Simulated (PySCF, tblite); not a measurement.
# C₅H₁₂GeSi: geometry, infrared bands and NMR shifts

Wanted: the infrared bands and NMR shifts of C₅H₁₂GeSi (`C#[C][GeH2][C](C)(C)[SiH3]`), by calculation.

Computed with tblite 0.8.0 and PySCF 2.14.0, with density-fitted response routines of our own, on a single molecule in the gas phase. Atoms count from 0, in the outputs and in this text.

### Step 1. The starting structure

19 atoms, charge 0, multiplicity 1; geometry from: force field or distance geometry start.

Bonds of the start (Å): C0–C1 1.21, C1–Ge2 1.89, Ge2–C3 1.97, C3–C4 1.54, C3–C5 1.52, C3–Si6 1.88, C0–H7 1.06, Ge2–H8 1.55, Ge2–H9 1.55, C4–H10 1.12, C4–H11 1.11, C4–H12 1.12, C5–H13 1.10, C5–H14 1.12, C5–H15 1.10, Si6–H16 1.48, Si6–H17 1.47, Si6–H18 1.47.

### Step 2. Geometry optimisation with GFN2-xTB

What the job is given:

```
{"job": {"kind": "relax", "xc": "GFN2-xTB", "basis": "xTB"}, "charge": 0, "multiplicity": 1}
C      3.423400     1.000500    -0.449800
C      2.526400     0.197600    -0.337600
Ge     1.147300    -1.080100    -0.132900
C     -0.584900    -0.161600     0.055700
C     -1.694700    -1.219800     0.203600
C     -0.842000     0.723800    -1.157800
Si    -0.521500     0.887200     1.619100
H      4.196600     1.720200    -0.550800
H      1.411500    -1.953500     1.116400
H      1.090200    -1.982100    -1.389500
H     -1.735000    -1.858900    -0.713800
H     -1.513500    -1.876200     1.076800
H     -2.688700    -0.727000     0.331500
H     -1.809000     1.246800    -1.064500
H     -0.039600     1.497400    -1.252000
H     -0.856300     0.116400    -2.072100
H     -0.251200     0.028600     2.788800
H     -1.813600     1.559700     1.806100
H      0.545100     1.890500     1.503900
```

Command:

```sh
> OMP_NUM_THREADS=1 python probes_run.py task.json out
```

The driver reads the jobs from task.json and runs them one after another.

The program printed:

```text
step      E/eV     max force
  0    -554.50799    0.833
  1    -554.55458    1.458
  2    -554.55479    2.265
  3    -554.58925    0.241
  4    -554.59423    0.243
  5    -554.60316    0.210
  6    -554.60582    0.160
  7    -554.60922    0.124
  8    -554.61103    0.104
  9    -554.61251    0.092
 10    -554.61345    0.068
 11    -554.61438    0.082
 12    -554.61519    0.091
 13    -554.61583    0.068
 14    -554.61622    0.054
 15    -554.61645    0.035
 16    -554.61664    0.037
 17    -554.61684    0.040
 18    -554.61706    0.056
 19    -554.61727    0.053
 20    -554.61744    0.034
 21    -554.61756    0.028
 22    -554.61766    0.036
 23    -554.61774    0.038
 24    -554.61782    0.029
 25    -554.61789    0.023
 26    -554.61796    0.024
 27    -554.61803    0.032
 28    -554.61811    0.033
 29    -554.61818    0.029
 30    -554.61824    0.023
 31    -554.61829    0.018
 32    -554.61832    0.015
 33    -554.61836    0.014
 34    -554.61839    0.016
 35    -554.61843    0.019
 36    -554.61846    0.016
 37    -554.61849    0.011
 38    -554.61851    0.011
 39    -554.61853    0.014
 40    -554.61856    0.019
 41    -554.61860    0.019
 42    -554.61862    0.012
 43    -554.61864    0.009
```

Relaxation path: (not every step is listed)

```
step  energy from step 0 (eV)  largest force (eV/Å)
   0                   0.0000                0.8330
   1                  -0.0466                1.4581
   2                  -0.0468                2.2650
   3                  -0.0813                0.2414
   4                  -0.0862                0.2431
   5                  -0.0952                0.2104
   6                  -0.0978                0.1603
   7                  -0.1012                0.1245
   8                  -0.1030                0.1040
  11                  -0.1064                0.0825
  14                  -0.1082                0.0542
  17                  -0.1089                0.0399
  20                  -0.1095                0.0343
  23                  -0.1098                0.0378
  26                  -0.1100                0.0240
  29                  -0.1102                0.0295
  32                  -0.1103                0.0151
  35                  -0.1104                0.0191
  38                  -0.1105                0.0107
  39                  -0.1105                0.0143
  40                  -0.1106                0.0192
  41                  -0.1106                0.0187
  42                  -0.1106                0.0121
  43                  -0.1107                0.0088
```

Distances of close pairs at the start and the end, largest changes first:

```
  bond  before (Å)  after (Å)  change (Å)
Ge2–H8       1.547      1.508      -0.039
Ge2–H9       1.548      1.513      -0.035
Ge2–C3       1.970      2.000      +0.030
C5–H14       1.119      1.090      -0.029
C4–H10       1.119      1.092      -0.026
C4–H12       1.117      1.091      -0.026
C3–Si6       1.884      1.908      +0.025
C4–H11       1.107      1.090      -0.017
```

The next job starts from the end point, and lists it.

### Step 3. Infrared spectrum with GFN2-xTB

What the job is given:

```
{"job": {"kind": "ir", "xc": "GFN2-xTB", "basis": "xTB"}, "charge": 0, "multiplicity": 1}
C      3.436557     0.982438    -0.464438
C      2.567789     0.161114    -0.332396
Ge     1.148028    -1.086496    -0.135137
C     -0.608911    -0.157048     0.085620
C     -1.709273    -1.208411     0.193173
C     -0.849457     0.713278    -1.143856
Si    -0.544408     0.916172     1.662217
H      4.205757     1.693095    -0.577021
H      1.507147    -1.978312     1.026884
H      1.159422    -1.947408    -1.379563
H     -1.739849    -1.831507    -0.703536
H     -1.547287    -1.858475     1.052869
H     -2.685288    -0.735354     0.306627
H     -1.802020     1.238458    -1.067729
H     -0.059274     1.455879    -1.255006
H     -0.872388     0.104741    -2.050950
H     -0.289162     0.057347     2.821711
H     -1.844898     1.576025     1.812163
H      0.517713     1.913714     1.529174
```

The program printed:

```text
mode    cm-1     km/mol
  1      38.1      0.02
  2      68.8      0.17
  3     133.2      0.05
  4     144.3      0.11
  5     197.7      0.43
  6     205.8      1.09
  7     239.3      3.29
  8     240.5      1.00
  9     244.0      0.98
 10     269.4      0.19
 11     295.5     13.61
 12     332.0      2.08
 13     421.8     51.08
 14     454.7      7.45
 15     513.4     23.42
 16     547.3     68.22
 17     564.4     43.69
 18     619.3      4.29
 19     658.7     79.01
 20     682.0     42.92
 21     693.0    335.14
 22     724.0     27.92
 23     774.7    172.76
 24     776.3    155.58
 25     788.9    475.28
 26     828.0    178.16
 27     948.1     20.95
 28     974.9      0.07
 29    1027.3      0.23
 30    1133.6      2.92
 31    1153.9      6.29
 32    1189.7      2.96
 33    1412.2      2.43
 34    1425.1      0.97
 35    1492.4      0.14
 36    1503.3      3.51
 37    1505.3      2.06
 38    1512.3      4.27
 39    1889.3    348.11
 40    1960.2    488.16
 41    2185.0     14.21
 42    2241.4    278.16
 43    2243.1    348.20
 44    2263.2    287.15
 45    2960.5      5.99
 46    2964.0     84.59
 47    2986.6      2.67
 48    2992.2    106.74
 49    3000.7     21.45
 50    3001.1     30.62
 51    3342.2      0.23
```

The strongest bands and the atoms that carry them (share of the mass-weighted mode):

```
cm⁻¹  km/mol                                   atoms
 693   335.1               H7 33 %, H9 30 %, H8 24 %
 789   475.3  H17 32 %, H16 28 %, H18 24 %, Si6 10 %
 828   178.2                        H9 47 %, H8 47 %
1889   348.1                        H9 74 %, H8 25 %
1960   488.2                        H8 73 %, H9 25 %
2241   278.2                                H17 92 %
2243   348.2                                H16 91 %
2263   287.1                                H18 96 %
```

### Step 4. Shielding tensors: PBE0/pcSseg-1

Settings changed since step 3:

```diff
@@ -1,2 +1,2 @@
-{"job": {"kind": "ir", "xc": "GFN2-xTB", "basis": "xTB"}, "charge": 0, "multiplicity": 1}
+{"job": {"kind": "nmr", "xc": "PBE0", "basis": "pcSseg-1"}, "charge": 0, "multiplicity": 1}
 C      3.436557     0.982438    -0.464438
```

With the program's defaults for keys left out, this is: GIAO PBE0/pcSseg-1 NMR shielding, non-relativistic, gas phase.

The program printed:

```text
coarse grid: 69392 points
cycle   1  E = -2563.1869890473  dE = -1.989e-01  |g| = 9.674e-01  |ddm| = 4.029e+00
cycle   2  E = -2563.1490143031  dE =  3.797e-02  |g| = 1.019e+00  |ddm| = 1.314e+00
cycle   3  E = -2563.2810029046  dE = -1.320e-01  |g| = 1.138e-01  |ddm| = 8.012e-01
cycle   4  E = -2563.2829246990  dE = -1.922e-03  |g| = 6.229e-02  |ddm| = 1.520e-01
cycle   5  E = -2563.2838429713  dE = -9.183e-04  |g| = 1.545e-02  |ddm| = 6.227e-02
cycle   6  E = -2563.2838957603  dE = -5.279e-05  |g| = 6.307e-03  |ddm| = 1.607e-02
cycle   7  E = -2563.2839053826  dE = -9.622e-06  |g| = 1.016e-03  |ddm| = 5.306e-03
final grid: 145472 points
cycle   8  E = -2563.2838874112  dE = -3.589e-09  |g| = 1.213e-03  |ddm| = 3.497e-03
cycle   9  E = -2563.2838867765  dE =  6.348e-07  |g| = 2.024e-03  |ddm| = 2.741e-03
cycle  10  E = -2563.2838877339  dE = -9.574e-07  |g| = 4.066e-04  |ddm| = 1.570e-03
cycle  11  E = -2563.2838877761  dE = -4.218e-08  |g| = 6.230e-05  |ddm| = 4.024e-04
cycle  12  E = -2563.2838877769  dE = -8.486e-10  |g| = 1.096e-05  |ddm| = 6.700e-05
converged SCF energy = -2563.2838877769

GIAO shielding tensors (ppm)
atom      isotropic    diamagn.    paramagn.     s11        s22        s33       span
  0 C       81.787     260.468    -178.681     -3.999     -2.656    252.016    256.015
  1 C      100.229     268.137    -167.908      0.564      7.843    292.280    291.717
  2 Ge    1490.074    2755.839   -1265.765   1397.784   1434.476   1637.962    240.178
  3 C      173.102     249.320     -76.218    161.922    174.771    182.612     20.690
  4 C      162.126     246.423     -84.298    149.210    150.147    187.021     37.811
  5 C      161.488     247.926     -86.439    148.796    150.241    185.426     36.630
  6 Si     404.246     881.112    -476.866    363.747    377.008    471.982    108.235
  7 H       29.844      33.644      -3.800     24.312     24.584     40.635     16.323
  8 H       27.420      29.216      -1.796     20.888     22.447     38.925     18.038
  9 H       27.586      28.993      -1.407     20.987     22.956     38.815     17.828
 10 H       30.408      30.258       0.150     25.431     28.558     37.234     11.803
 11 H       30.299      30.305      -0.006     25.641     27.765     37.491     11.850
 12 H       30.419      30.085       0.335     25.827     27.715     37.716     11.890
 13 H       30.499      31.219      -0.720     25.914     27.897     37.687     11.773
 14 H       29.844      31.869      -2.025     24.864     28.722     35.945     11.081
 15 H       30.371      31.205      -0.835     25.713     28.344     37.055     11.342
 16 H       27.779      30.192      -2.413     24.135     25.806     33.396      9.261
 17 H       28.028      30.338      -2.310     24.614     25.728     33.743      9.129
 18 H       27.496      30.703      -3.207     23.197     27.038     32.254      9.057
```

Wall time 75 s (1 thread of Arm Neoverse N1, shared host); peak memory 0.95 GiB.

The references, computed at this level on geometries of the same kind, shield at (ppm): ¹H TMS 31.72, ¹³C TMS 186.9, ²⁹Si TMS 349.2, ⁷³Ge GeMe4 1331. Their shielding less the atom's gives the shift. The references are single molecules in the gas phase. Atoms listed in one row are averaged.

```
                       atoms                                       environment  σ (ppm)  δ (ppm)
                          C0                            terminal alkyne carbon     81.8    105.1
                          C1                                     alkyne carbon    100.2     86.7
                      C4, C5                                     methyl carbon    161.8     25.1
                          C3  fully substituted sp3 carbon bonded to Ge and Si    173.1     13.8
                      H8, H9             hydrogen on a germanium bonded to 2 C    27.50     4.21
               H16, H17, H18                 hydrogen on a silicon bonded to C    27.77     3.95
                          H7              hydrogen on a terminal alkyne carbon    29.84     1.87
H10, H11, H12, H13, H14, H15                       hydrogen on a methyl carbon    30.31     1.41
                         Ge2                      germanium bonded to 2 C, 2 H     1490     -159
                         Si6                          silicon bonded to C, 3 H    404.2    -55.1
```

Charges from the same density, by scheme (e):

```
 atoms  Mulliken    IAO  Hirshfeld  ESP fit
    C0     -0.32  -0.20      -0.09    -0.36
    C1     -0.13  -0.29      -0.15    -0.13
   Ge2      0.59   0.63       0.35     0.26
    C3     -0.94  -0.41      -0.12     0.21
C4, C5     -0.17  -0.41      -0.12    -0.51
   Si6      0.52   0.58       0.29     0.28
```

Mayer bond orders: C0–C1 2.67, C1–Ge2 0.78, Ge2–C3 0.89, C3–C4 0.99, C3–C5 0.99, C3–Si6 0.85.

### Step 5. What came out

| quantity | value |
| --- | --- |
| strongest single infrared mode (GFN2-xTB) | 1960 cm⁻¹, 488 km/mol |
| zero-point energy (GFN2-xTB) | 86.9 kcal/mol |
| ¹³C shifts against TMS (PBE0/pcSseg-1, means over atoms taken as alike) | 105.1, 86.7, 25.1, 13.8 ppm |
| ¹H shifts against TMS (PBE0/pcSseg-1, means over atoms taken as alike) | 4.21, 3.95, 1.87, 1.41 ppm |
| ⁷³Ge shifts against GeMe4 (PBE0/pcSseg-1) | -159 ppm |
| ²⁹Si shifts against TMS (PBE0/pcSseg-1) | -55.1 ppm |

In words: Relaxing lowered the energy by 0.111 eV in 43 steps; the close pair that moved most is Ge2–H8, from 1.547 to 1.508 Å. No mode is imaginary among the 51: a minimum at this level. The strongest single mode, at 1960 cm⁻¹, moves mainly H8. GFN2-xTB is a fitted tight-binding method: band positions and strengths are rough. Its intensities can rank the bands wrongly. At PBE0/pcSseg-1: Shielding is most anisotropic at C1 (span 292 ppm, paramagnetic term -168 ppm). Spin-orbit coupling is left out, which matters for shieldings and couplings at and beside the heavy atoms.
